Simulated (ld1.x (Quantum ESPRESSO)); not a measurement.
# Pseudopotential generation for iodine: ultrasoft, PBE

Task: generate the file, and judge it by its errors in other configurations, its logarithmic derivatives, its ghosts and its cutoff.

Program: ld1.x (Quantum ESPRESSO) 7.5. Reference atom: PBE, scalar-relativistic, spherical and spin-unpolarised. All values are calculated.

### 1 The atom and the settings

The settings as typed:

```
element                 : iodine (I, Z = 53)
type                    : ultrasoft
frozen core             : [Kr]
valence charge          : 17
reference configuration : 4d10 5s2 5p5
partial waves           : 5s (bound): rcut 1.45, rcutus 1.80 bohr; 5s channel at 0.1 Ry: rcut 1.45, rcutus 1.80 bohr; 5p (bound): rcut 1.45, rcutus 2.05 bohr; 5p channel at 0.5 Ry: rcut 1.45, rcutus 2.05 bohr; 4d (bound): rcut 0.85, rcutus 1.10 bohr; 4d channel at -3.3 Ry: rcut 0.85, rcutus 1.10 bohr
local potential         : all-electron potential smoothed inside 1.40 bohr (lloc = -1)
core correction         : a·sin(br)/r model core, default radius (core density twice the valence density)
augmentation charge     : PSQ, radius 0.65 bohr
```

### 2 Generating the potential

The input, I.in:

```
 &input
   title='I', zed=53., rel=1, dft='PBE', iswitch=3,
   config='[Kr] 4d10 5s2 5p5',
   nld=3, rlderiv=2.25, eminld=-6.0, emaxld=5.0, deld=0.02
 /
 &inputp
   pseudotype=3, tm=.true., lloc=-1, rcloc=1.40,
   nlcc=.true.,
   which_augfun='PSQ', rmatch_augfun=0.65,
   file_pseudopw='I.UPF', file_wfcaegen='ae.wfc', file_wfcncgen='nc.wfc', file_beta='beta', file_chi='chi', file_wfcusgen='us.wfc'
 /
6
5S  1  0   2.00   0.00  1.45  1.80  0.0
5S  1  0   0.00   0.10  1.45  1.80  0.0
5P  2  1   5.00   0.00  1.45  2.05  0.0
5P  2  1   0.00   0.50  1.45  2.05  0.0
4D  3  2  10.00   0.00  0.85  1.10  0.0
4D  3  2   0.00  -3.30  0.85  1.10  0.0
 &test
   configts(1)='4d10 5s2 5p5'
 /
```

Started as:

```sh
$ ld1.x < I.in > I.out
```

Output in I.out (without the banner and most projector matrices):

```text
     Program LD1 v.7.5
     --------------------------- All-electron run ----------------------------

     I
     scalar relativistic calculation

     atomic number is 53.00
     dft =PBE   lsd =0 sic =0 latt =0  beta=0.20 tr2=1.0E-14
     Exchange-correlation= PBE
                           (   1   4   3   4   0   0   0)
     mesh =1247 r(mesh) =  99.95380 a.u. xmin = -7.00 dx = 0.01250
     1 Ry =  13.60569312 eV, c = 137.03599908

     n l     nl                  e(Ry)          e(Ha)          e(eV)
     1 0     1S 1( 2.00)     -2424.3583     -1212.1792    -32985.0753
     2 0     2S 1( 2.00)      -374.5694      -187.2847     -5096.2757
     2 1     2P 1( 6.00)      -336.1798      -168.0899     -4573.9590
     3 0     3S 1( 2.00)       -75.5998       -37.7999     -1028.5883
     3 1     3P 1( 6.00)       -63.1611       -31.5805      -859.3504
     4 0     4S 1( 2.00)       -13.2735        -6.6367      -180.5947
     4 1     4P 1( 6.00)        -9.3762        -4.6881      -127.5694
     3 2     3D 1(10.00)       -44.5378       -22.2689      -605.9680
     4 2     4D 1(10.00)        -3.6954        -1.8477       -50.2791
     5 0     5S 1( 2.00)        -1.2794        -0.6397       -17.4072
     5 1     5P 1( 5.00)        -0.5208        -0.2604        -7.0858

     final scf error:  6.9E-15 reached in  24 iterations

     Etot =  -14232.800439 Ry,   -7116.400219 Ha, -193647.115053 eV

     Ekin =   14939.887313 Ry,    7469.943657 Ha,  203267.522078 eV
     Encl =  -34438.631382 Ry,  -17219.315691 Ha, -468561.450163 eV
     Eh   =    5627.968328 Ry,    2813.984164 Ha,   76572.409982 eV
     Exc  =    -362.024698 Ry,    -181.012349 Ha,   -4925.596949 eV

     normalization and overlap integrals

     s(1S/1S) =  1.000000  <r> =   0.0272  <r2> =    0.0010  r(max) =   0.0175
     s(2S/2S) =  1.000000  <r> =   0.1172  <r2> =    0.0162  r(max) =   0.0995
     s(2P/2P) =  1.000000  <r> =   0.1025  <r2> =    0.0128  r(max) =   0.0794
     s(3S/3S) =  1.000000  <r> =   0.3141  <r2> =    0.1127  r(max) =   0.2843
     s(3P/3P) =  1.000000  <r> =   0.3121  <r2> =    0.1130  r(max) =   0.2807
     s(4S/4S) =  1.000000  <r> =   0.7400  <r2> =    0.6185  r(max) =   0.6820
     s(4P/4P) =  1.000000  <r> =   0.7920  <r2> =    0.7147  r(max) =   0.7169
     s(3D/3D) =  1.000000  <r> =   0.2886  <r2> =    0.0986  r(max) =   0.2327
     s(4D/4D) =  1.000000  <r> =   0.9213  <r2> =    0.9944  r(max) =   0.7825
     s(5S/5S) =  1.000000  <r> =   1.9657  <r2> =    4.3827  r(max) =   1.6984
     s(5P/5P) =  1.000000  <r> =   2.4752  <r2> =    7.0926  r(max) =   2.0233

     ------------------------ End of All-electron run ------------------------

     --------------------- Generating US pseudopotential ---------------------

      Generating local potential from pseudized AE potential:
      Matching radius rcloc =   1.4000

      Local pseudo, rcloc= 1.391 Estimated cut-off energy=    12.95 Ry

      Computing core charge for nlcc:

       r > 0.56 : true rho core
       r < 0.56 : rho core = a sin(br)/r    a=  36.37  b=   3.92

      Integrated core pseudo-charge :  12.13
      Wfc-us  5S rcutus= 1.786  Estimated cut-off energy=    14.23 Ry
      Wfc-us  5S rcutus= 1.786  Estimated cut-off energy=    16.46 Ry
      Wfc-us  5P rcutus= 2.074  Estimated cut-off energy=    17.48 Ry
      Wfc-us  5P rcutus= 2.074  Estimated cut-off energy=    19.31 Ry
      Wfc-us  4D rcutus= 1.110  Estimated cut-off energy=    94.71 Ry
      Wfc-us  4D rcutus= 1.110  Estimated cut-off energy=    96.17 Ry

     Q pseudized with Bessel functions
     Expected ecutrho=     863.8043 due to l1=  2   l2=  2

     ------------------- End of pseudopotential generation -------------------

     [... the all-electron block is printed once more ...]


     Computing logarithmic derivative in   2.25011
     Computing logarithmic derivative in   2.25011
     Computing the partial wave expansion
     R is outside the sphere for l=    0 j= 0.00
     R is outside the sphere for l=    0 j= 0.00
     R is outside the sphere for l=    1 j= 0.00
     R is outside the sphere for l=    1 j= 0.00
     R is outside the sphere for l=    2 j= 0.00
     R is outside the sphere for l=    2 j= 0.00

     ---------------------- Testing the pseudopotential ----------------------

     I
     scalar relativistic calculation

     atomic number is 53.00   valence charge is 17.00
     dft =PBE   lsd =0 sic =0 latt =0  beta=0.20 tr2=1.0E-14
     mesh =1247 r(mesh) =  99.95380 xmin = -7.00 dx = 0.01250

     n l     nl             e AE (Ry)        e PS (Ry)    De AE-PS (Ry)
     3 2     4D   1(10.00)       -3.69545       -3.69546        0.00001
     1 0     5S   1( 2.00)       -1.27940       -1.27941        0.00001
     2 1     5P   1( 5.00)       -0.52079       -0.52080        0.00000

     eps = 4.0E-15  iter =  6

     Etot =  -14232.800439 Ry,   -7116.400219 Ha, -193647.115053 eV
     Etotps =  -252.137670 Ry,    -126.068835 Ha,   -3430.507757 eV

     Ekin =     131.009990 Ry,      65.504995 Ha,    1782.481716 eV
     Encl =    -495.640763 Ry,    -247.820381 Ha,   -6743.536119 eV
     Ehrt =     185.500285 Ry,      92.750143 Ha,    2523.859957 eV
     Ecxc =     -59.234135 Ry,     -29.617068 Ha,    -805.921467 eV
     (Ecc =     -28.429537 Ry,     -14.214769 Ha,    -386.803557 eV)
     Epseu=     -13.773047 Ry,      -6.886523 Ha,    -187.391844 eV

     ---------------------- End of pseudopotential test ----------------------
```

It took 1.7 s on 1 thread of Neoverse-V1, shared host. (Generation and the later configuration tests together.)

Partial waves on a coarse radial grid (AE all-electron, PS pseudo):

| r (bohr) | 5p AE | 5p PS |
| --- | --- | --- |
| 0.103 | -0.0564 | 0.0058 |
| 0.205 | 0.2069 | 0.0227 |
| 0.308 | 0.1189 | 0.0505 |
| 0.410 | -0.1088 | 0.0873 |
| 0.513 | -0.2797 | 0.1324 |
| 0.615 | -0.3350 | 0.1833 |
| 0.718 | -0.2920 | 0.2391 |
| 0.820 | -0.1871 | 0.2967 |
| 0.923 | -0.0512 | 0.3555 |
| 1.025 | 0.0901 | 0.4125 |
| 1.128 | 0.2253 | 0.4673 |
| 1.230 | 0.3443 | 0.5177 |
| 1.332 | 0.4454 | 0.5633 |
| 1.435 | 0.5287 | 0.6037 |
| 1.538 | 0.5941 | 0.6381 |
| 1.640 | 0.6427 | 0.6659 |
| 1.743 | 0.6773 | 0.6876 |
| 1.845 | 0.6992 | 0.7026 |
| 1.948 | 0.7106 | 0.7112 |
| 2.050 | 0.7131 | 0.7131 |
| 2.153 | 0.7082 | 0.7082 |
| 2.255 | 0.6975 | 0.6975 |
| 2.358 | 0.6820 | 0.6820 |
| 2.460 | 0.6630 | 0.6630 |
| 2.562 | 0.6413 | 0.6413 |
| 2.665 | 0.6174 | 0.6174 |

### 3 Configuration tests

The input, I.test.in:

```
 &input
   title='I', zed=53., rel=1, dft='PBE', iswitch=2,
   config='[Kr] 4d10 5s2 5p5'
 /
 &test
   file_pseudo='I.UPF', nconf=8,
   configts(1)='4d10 5s2 5p5',
   configts(2)='4d10 5s2 5p4',
   configts(3)='4d10 5s2 5p3',
   configts(4)='4d10 5s2 5p2',
   configts(5)='4d10 5s1 5p5',
   configts(6)='4d10 5s2 5p4.5',
   configts(7)='4d10 5s2 5p1',
   configts(8)='4d9 5s2 5p5'
 /
```

Started as:

```sh
$ ld1.x < I.test.in > I.test.out
```

I.test.out, the pseudopotential blocks, each with the warnings that came before it:

```text
     ---------------------- Testing the pseudopotential ----------------------

     I
     scalar relativistic calculation

     atomic number is 53.00   valence charge is 17.00
     dft =PBE   lsd =0 sic =0 latt =0  beta=0.20 tr2=1.0E-14
     mesh =1247 r(mesh) =  99.95380 xmin = -7.00 dx = 0.01250

     n l     nl             e AE (Ry)        e PS (Ry)    De AE-PS (Ry)
     3 2     4D   1(10.00)       -3.69545       -3.69546        0.00001
     1 0     5S   1( 2.00)       -1.27940       -1.27941        0.00001
     2 1     5P   1( 5.00)       -0.52079       -0.52080        0.00000

     eps = 4.0E-15  iter =  6

     Etot =  -14232.800439 Ry,   -7116.400219 Ha, -193647.115053 eV
     Etotps =  -252.137670 Ry,    -126.068835 Ha,   -3430.507757 eV

     Ekin =     131.009990 Ry,      65.504995 Ha,    1782.481716 eV
     Encl =    -495.640763 Ry,    -247.820381 Ha,   -6743.536119 eV
     Ehrt =     185.500285 Ry,      92.750143 Ha,    2523.859957 eV
     Ecxc =     -59.234135 Ry,     -29.617068 Ha,    -805.921467 eV
     (Ecc =     -28.429537 Ry,     -14.214769 Ha,    -386.803557 eV)
     Epseu=     -13.773047 Ry,      -6.886523 Ha,    -187.391844 eV

     ---------------------- End of pseudopotential test ----------------------

     ---------------------- Testing the pseudopotential ----------------------

     I
     scalar relativistic calculation

     atomic number is 53.00   valence charge is 17.00
     dft =PBE   lsd =0 sic =0 latt =0  beta=0.20 tr2=1.0E-14
     mesh =1247 r(mesh) =  99.95380 xmin = -7.00 dx = 0.01250

     n l     nl             e AE (Ry)        e PS (Ry)    De AE-PS (Ry)
     3 2     4D   1(10.00)       -4.39627       -4.41078        0.01450  !
     1 0     5S   1( 2.00)       -1.92933       -1.92335       -0.00597  !
     2 1     5P   1( 4.00)       -1.12812       -1.13145        0.00333

     eps = 4.5E-15  iter = 19

     Etot =  -14231.982320 Ry,   -7115.991160 Ha, -193635.983973 eV
     Etotps =  -251.305300 Ry,    -125.652650 Ha,   -3419.182787 eV
     dEtot_ae =       0.818119 Ry
     dEtot_ps =       0.832370 Ry,   Delta E=      -0.014251 Ry

     Ekin =     130.958485 Ry,      65.479243 Ha,    1781.780961 eV
     Encl =    -483.152364 Ry,    -241.576182 Ha,   -6573.622798 eV
     Ehrt =     174.113157 Ry,      87.056579 Ha,    2368.930184 eV
     Ecxc =     -58.596012 Ry,     -29.298006 Ha,    -797.239359 eV
     (Ecc =     -28.429537 Ry,     -14.214769 Ha,    -386.803557 eV)
     Epseu=     -14.628566 Ry,      -7.314283 Ha,    -199.031775 eV

     ---------------------- End of pseudopotential test ----------------------

     ---------------------- Testing the pseudopotential ----------------------

     I
     scalar relativistic calculation

     atomic number is 53.00   valence charge is 17.00
     dft =PBE   lsd =0 sic =0 latt =0  beta=0.20 tr2=1.0E-14
     mesh =1247 r(mesh) =  99.95380 xmin = -7.00 dx = 0.01250

     n l     nl             e AE (Ry)        e PS (Ry)    De AE-PS (Ry)
     3 2     4D   1(10.00)       -5.18798       -5.20566        0.01769  !
     1 0     5S   1( 2.00)       -2.64620       -2.63870       -0.00750  !
     2 1     5P   1( 3.00)       -1.79929       -1.80409        0.00480

     eps = 9.1E-15  iter = 17

     Etot =  -14230.523651 Ry,   -7115.261826 Ha, -193616.137782 eV
     Etotps =  -249.842195 Ry,    -124.921098 Ha,   -3399.276240 eV
     dEtot_ae =       2.276787 Ry
     dEtot_ps =       2.295474 Ry,   Delta E=      -0.018687 Ry

     Ekin =     130.569923 Ry,      65.284961 Ha,    1776.494299 eV
     Encl =    -469.505171 Ry,    -234.752585 Ha,   -6387.943271 eV
     Ehrt =     162.180858 Ry,      81.090429 Ha,    2206.582981 eV
     Ecxc =     -57.926577 Ry,     -28.963288 Ha,    -788.131228 eV
     (Ecc =     -28.429537 Ry,     -14.214769 Ha,    -386.803557 eV)
     Epseu=     -15.161228 Ry,      -7.580614 Ha,    -206.279020 eV

     ---------------------- End of pseudopotential test ----------------------

     ---------------------- Testing the pseudopotential ----------------------

     I
     scalar relativistic calculation

     atomic number is 53.00   valence charge is 17.00
     dft =PBE   lsd =0 sic =0 latt =0  beta=0.20 tr2=1.0E-14
     mesh =1247 r(mesh) =  99.95380 xmin = -7.00 dx = 0.01250

     n l     nl             e AE (Ry)        e PS (Ry)    De AE-PS (Ry)
     3 2     4D   1(10.00)       -6.05451       -6.07639        0.02189  !
     1 0     5S   1( 2.00)       -3.41498       -3.40518       -0.00980  !
     2 1     5P   1( 2.00)       -2.52054       -2.52710        0.00656  !

     eps = 9.5E-15  iter = 18

     Etot =  -14228.368071 Ry,   -7114.184035 Ha, -193586.809613 eV
     Etotps =  -247.680372 Ry,    -123.840186 Ha,   -3369.863130 eV
     dEtot_ae =       4.432368 Ry
     dEtot_ps =       4.457298 Ry,   Delta E=      -0.024930 Ry

     Ekin =     130.060601 Ry,      65.030300 Ha,    1769.564621 eV
     Encl =    -454.496004 Ry,    -227.248002 Ha,   -6183.733152 eV
     Ehrt =     149.919439 Ry,      74.959720 Ha,    2039.757883 eV
     Ecxc =     -57.200830 Ry,     -28.600415 Ha,    -778.256936 eV
     (Ecc =     -28.429537 Ry,     -14.214769 Ha,    -386.803557 eV)
     Epseu=     -15.963578 Ry,      -7.981789 Ha,    -217.195545 eV

     ---------------------- End of pseudopotential test ----------------------

     ---------------------- Testing the pseudopotential ----------------------

     I
     scalar relativistic calculation

     atomic number is 53.00   valence charge is 17.00
     dft =PBE   lsd =0 sic =0 latt =0  beta=0.20 tr2=1.0E-14
     mesh =1247 r(mesh) =  99.95380 xmin = -7.00 dx = 0.01250

     n l     nl             e AE (Ry)        e PS (Ry)    De AE-PS (Ry)
     3 2     4D   1(10.00)       -4.49403       -4.50172        0.00769  !
     1 0     5S   1( 1.00)       -1.98438       -1.97996       -0.00442
     2 1     5P   1( 5.00)       -1.17158       -1.17282        0.00125

     eps = 1.9E-15  iter = 12

     Etot =  -14231.175313 Ry,   -7115.587657 Ha, -193625.004094 eV
     Etotps =  -250.505761 Ry,    -125.252880 Ha,   -3408.304509 eV
     dEtot_ae =       1.625126 Ry
     dEtot_ps =       1.631909 Ry,   Delta E=      -0.006783 Ry

     Ekin =     131.825515 Ry,      65.912758 Ha,    1793.577503 eV
     Encl =    -481.577711 Ry,    -240.788856 Ha,   -6552.198553 eV
     Ehrt =     172.903239 Ry,      86.451619 Ha,    2352.468405 eV
     Ecxc =     -58.497850 Ry,     -29.248925 Ha,    -795.903801 eV
     (Ecc =     -28.429537 Ry,     -14.214769 Ha,    -386.803557 eV)
     Epseu=     -15.158953 Ry,      -7.579477 Ha,    -206.248063 eV

     ---------------------- End of pseudopotential test ----------------------

     Warning: n=1, l=0 expected 0 nodes, found 1
     ---------------------- Testing the pseudopotential ----------------------

     I
     scalar relativistic calculation

     atomic number is 53.00   valence charge is 17.00
     dft =PBE   lsd =0 sic =0 latt =0  beta=0.20 tr2=1.0E-14
     mesh =1247 r(mesh) =  99.95380 xmin = -7.00 dx = 0.01250

     n l     nl             e AE (Ry)        e PS (Ry)    De AE-PS (Ry)
     3 2     4D   1(10.00)       -4.03310       -4.04630        0.01320  !
     1 0     5S   1( 2.00)       -1.59469       -1.58918       -0.00551  !
     2 1     5P   1( 4.50)       -0.81530       -0.81796        0.00266

     eps = 3.5E-15  iter = 30

     Etot =  -14232.467336 Ry,   -7116.233668 Ha, -193642.582957 eV
     Etotps =  -251.791948 Ry,    -125.895974 Ha,   -3425.803972 eV
     dEtot_ae =       0.333103 Ry
     dEtot_ps =       0.345722 Ry,   Delta E=      -0.012619 Ry

     Ekin =     131.105744 Ry,      65.552872 Ha,    1783.784521 eV
     Encl =    -489.391652 Ry,    -244.695826 Ha,   -6658.512639 eV
     Ehrt =     179.851415 Ry,      89.925707 Ha,    2447.003160 eV
     Ecxc =     -58.901991 Ry,     -29.450995 Ha,    -801.402414 eV
     (Ecc =     -28.429537 Ry,     -14.214769 Ha,    -386.803557 eV)
     Epseu=     -14.455463 Ry,      -7.227732 Ha,    -196.676600 eV

     ---------------------- End of pseudopotential test ----------------------
```

2 tests gave no usable energy difference (4d10 5s2 5p1; 4d9 5s2 5p5); the test run stopped with "negative rho".

Excitation and ionisation energies from 4d10 5s2 5p5, with the error of the potential. A star marks tests that logged a warning.

```tsv
valence configuration	charge	ΔE all-electron (eV)	error AE − PS (meV)
4d10 5s2 5p4	+1	11.131	-194
4d10 5s2 5p3	+2	30.977	-254
4d10 5s2 5p2	+3	60.305	-339
4d10 5s1 5p5	+1	22.111	-92
4d10 5s2 5p4.5 *	+0.5	4.532	-172
```

### 4 Scattering by logarithmic derivatives

Taken from the files of the generation run. The phase is arctan(r·u′/u) with u = r·R, unwrapped, with energies in Ry. A pole is an energy at which the radial function vanishes at the test radius. The pseudo phase is shifted by a multiple of π to meet the all-electron one at the reference energy. Levels narrower than the energy grid can be missing from the poles. The last column is the largest difference on the grid between −1 and +1 Ry.

```tsv
channel	radius (bohr)	reference (Ry)	poles AE	poles PS	window around the reference with phases within 0.05 rad (Ry)	largest difference near zero (rad)
s	2.25	-1.28	0.55	0.55	the whole range	0.000
p	2.25	-0.52	2.19	2.17, 3.00	below 2.9	0.000
d	2.25	-3.70	-3.62	-3.62, 4.99	the whole range	0.006
```

Phases (rad) along the scan:

| E (Ry) | d AE | d PS | p AE | p PS |
| --- | --- | --- | --- | --- |
| -6.00 | 1.379 | 1.379 | 1.366 | 1.365 |
| -5.48 | 1.367 | 1.367 | 1.353 | 1.352 |
| -4.96 | 1.350 | 1.350 | 1.338 | 1.337 |
| -4.44 | 1.320 | 1.320 | 1.319 | 1.318 |
| -3.92 | 1.170 | 1.170 | 1.294 | 1.294 |
| -3.40 | -1.721 | -1.721 | 1.262 | 1.261 |
| -2.88 | -1.789 | -1.789 | 1.216 | 1.216 |
| -2.36 | -1.825 | -1.825 | 1.146 | 1.146 |
| -1.84 | -1.860 | -1.861 | 1.025 | 1.025 |
| -1.32 | -1.904 | -1.904 | 0.774 | 0.774 |
| -0.80 | -1.965 | -1.965 | 0.149 | 0.149 |
| -0.28 | -2.057 | -2.058 | -0.749 | -0.749 |
| 0.24 | -2.220 | -2.221 | -1.185 | -1.185 |
| 0.76 | -2.553 | -2.559 | -1.370 | -1.370 |
| 1.28 | -3.242 | -3.253 | -1.470 | -1.470 |
| 1.80 | -3.946 | -3.955 | -1.534 | -1.535 |
| 2.32 | -4.294 | -4.299 | -1.581 | -1.584 |
| 2.84 | -4.462 | -4.465 | -1.620 | -1.658 |
| 3.36 | -4.559 | -4.561 | -1.656 | -4.782 |
| 3.88 | -4.623 | -4.625 | -1.691 | -4.821 |
| 4.40 | -4.669 | -4.671 | -1.729 | -4.858 |
| 4.92 | -4.706 | -4.708 | -1.775 | -4.900 |

### 5 Cutoff and ghost test in a Bessel basis

A separate test, outside the generator: the pseudo-atom's Hamiltonian at the reference potential is diagonalised in spherical Bessel functions j_l(qr) that vanish at 20 bohr, with q² up to the cutoff.

All-electron valence levels (Ry): 5s -1.2794, 5p -0.5208, 4d -3.6955. The lowest levels of each channel (Ry) by cutoff; the last column sums, over occupied levels, occupation times the distance from the level at 400 Ry. A positive value at high cutoff is not a bound level.

| cutoff (Ry) | s #1 | s #2 | p #1 | d #1 | f #1 | Σ f·Δε (mRy) |
| --- | --- | --- | --- | --- | --- | --- |
| 8 | -1.2699 | -0.0366 | -0.5200 | -0.1286 | 0.1154 | 35692.3 |
| 21 | -2.7237 | -1.2787 | -0.5208 | -1.3594 | 0.1154 | 23363.3 |
| 45 | -6.9782 | -1.2794 | -0.5208 | -3.2487 | 0.1154 | 4469.1 |
| 90 | -7.2262 | -1.2794 | -0.5208 | -3.6936 | 0.1154 | 19.5 |
| 140 | -7.2276 | -1.2794 | -0.5208 | -3.6952 | 0.1154 | 3.7 |
| 160 | -7.2276 | -1.2794 | -0.5208 | -3.6954 | 0.1154 | 1.8 |
| 230 | -7.2276 | -1.2794 | -0.5208 | -3.6955 | 0.1154 | 0.4 |
| 300 | -7.2276 | -1.2794 | -0.5208 | -3.6955 | 0.1154 | 0.2 |
| 400 | -7.2276 | -1.2794 | -0.5208 | -3.6955 | 0.1154 | 0.0 |

The sum stays within 10 mRy from 140 Ry and within 1 mRy from 230 Ry. The sum leaves out empty levels, which can need more. Ghost test: ghost state, bound below the all-electron valence or empty levels of the same l: s at -98.3 eV.

### 6 Results

| quantity | value |
| --- | --- |
| cutoffs for 10 and 1 mRy, occupied levels | 140 Ry and 230 Ry |
| bound ghosts | s at -98.34 eV |
| largest test error (AE − PS) | -339 meV, for 4d10 5s2 5p2 (2 tests unsolved) |
| largest phase difference near zero energy, channels read | 0.006 rad |
| lowest eigenvalue of the overlap (Bessel basis) | 0.355 (s) |
| density cutoff estimated by the generator | 864 Ry |

What this shows: A bound ghost (s) makes it unfit for use: electrons can fall into a state that the atom doesn't have. The worst unpolarised test, 4d10 5s2 5p2, is off by 339 meV on 60.3 eV; by total energies transferability rates as poor. That test lies far up in energy; among those under 40 eV, nearer to bonding, the largest error is 254 meV. The test run broke off, so later configurations gave nothing; the verdict rests on few tests. It counts as very hard, with 140 Ry needed at the looser tolerance. The slowest occupied level is 4d: taken alone it needs 140 Ry to come within 1 mRy, against 21 Ry for 5s. Near zero energy the phases of the channels with partial waves agree within 0.006 rad.
